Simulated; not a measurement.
Working through the interaction energy of a dimer with the counterpoise correction of CH4BCl, SMILES BCCl

Program: the DFT code, driven from Python.

Typed at the interpreter:
```pycon
>>> import dft as az
>>> FIRST = [
...     ('B', (-0.6663, -0.0443, -0.6049)),
...     ('C', (0.4374, -0.139, 0.4624)),
...     ('Cl', (1.2714, 1.4119, 0.6239)),
...     ('H', (-1.3225, -0.9205, -0.8692)),
...     ('H', (-0.9023, 1.0167, -1.195)),
...     ('H', (1.1555, -0.9048, 0.1384)),
...     ('H', (0.0265, -0.42, 1.4441)),
... ]
>>> SECOND = [
...     ('B', (1.7579, -0.4454, 3.898)),
...     ('C', (0.7837, 0.1933, 4.9027)),
...     ('Cl', (-0.8587, -0.4029, 4.6307)),
...     ('H', (2.858, -0.205, 3.8929)),
...     ('H', (1.3744, -1.2821, 3.0719)),
...     ('H', (0.8047, 1.2809, 4.7486)),
...     ('H', (1.0705, -0.0311, 5.9414)),
... ]
>>> def energy(atoms, ghosts=()):
...     molecule = az.Crystal.molecule()
...     for symbol, xyz in atoms:
...         molecule = molecule.atom(symbol, xyz)
...     calc = (
...         molecule.calculation()
...         .basis(gaussian='def2-SVP')
...         .functional('b3lyp')
...         .scf(lower_state_search='standard')
...     )
...     deck = calc.input()
...     if ghosts:
...         deck = deck.set(az.key.basis.gaussian.ghost_atoms, [{'symbol': s, 'position_ang': list(xyz)} for s, xyz in ghosts])
...     return az.Session.from_dict(deck).plan().execute().report['free_energy_ev']
...
>>> # monomers in their own basis and in the basis of the dimer
>>> both = energy(FIRST + SECOND)

>>> alone = energy(FIRST) + energy(SECOND)
>>> ghosted = energy(FIRST, SECOND) + energy(SECOND, FIRST)
>>> print(f'dimer {both:.6f} eV')
dimer -28591.110126 eV
>>> print(f'interaction, uncorrected   {(both - alone):8.3f} eV')
interaction, uncorrected     -0.120 eV
>>> print(f'interaction, counterpoise  {(both - ghosted):8.3f} eV')
interaction, counterpoise    -0.034 eV
>>> print(f'basis-set superposition    {(alone - ghosted):8.3f} eV')
basis-set superposition       0.086 eV
```

Uncorrected it is -0.120 eV, with the counterpoise correction -0.034 eV; the difference, 0.09 eV, is the superposition error.

Caveats:
- The settings weren't tested for convergence.
- The dimer is a generated trial pose of unrelaxed monomers, not a minimum, so the figure is no binding energy, and the basis set is small.
- b3lyp holds the VWN-RPA fit, as in Gaussian; the form of ORCA and Turbomole is b3lyp5.
- This level lacks the dispersion part of the attraction (electrostatics and induction are there), which can decide the sign where the interaction is weak.
- It ran for 13 s on 1 thread of Arm Neoverse V2, with other jobs on the host, peak memory 0.34 GiB.

(Lines on the test bed's own set-up are left out of the output.)
